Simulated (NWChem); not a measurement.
bromotrifluoromethane (CBrF3); SMILES FC(F)(F)Br

Results from NWChem. Pople sets run with spherical d functions. This build's default masses of Se (78.918 u) and Br (79.917 u) are each other's, which moves their modes by up to 0.6 %. Each level has its own optimisation. Computed dipoles belong to the equilibrium geometry; the measured one is vibrationally averaged.

Measured dipole moment: 0.64 D (NIST CCCBDB, as tabulated in the package chemicals).

```json
[
 {"level": "B3LYP/3-21G", "dipole moment (D)": "0.24", "computed − measured": "-0.40"},
 {"level": "Hartree-Fock/6-31G*", "dipole moment (D)": "[?]", "computed − measured": "[?]"},
 {"level": "B3LYP/6-31G*", "dipole moment (D)": "0.04", "computed − measured": "-0.60"},
 {"level": "PBE0/def2-SVP", "dipole moment (D)": "[?]", "computed − measured": "[?]"}
]
```

Problem. Some entries are withheld; supply them.

Solution. 
- PBE0/def2-SVP, dipole moment (D): 0.30
- PBE0/def2-SVP, computed − measured: -0.34
- Hartree-Fock/6-31G*, dipole moment (D): 0.43
- Hartree-Fock/6-31G*, computed − measured: -0.21
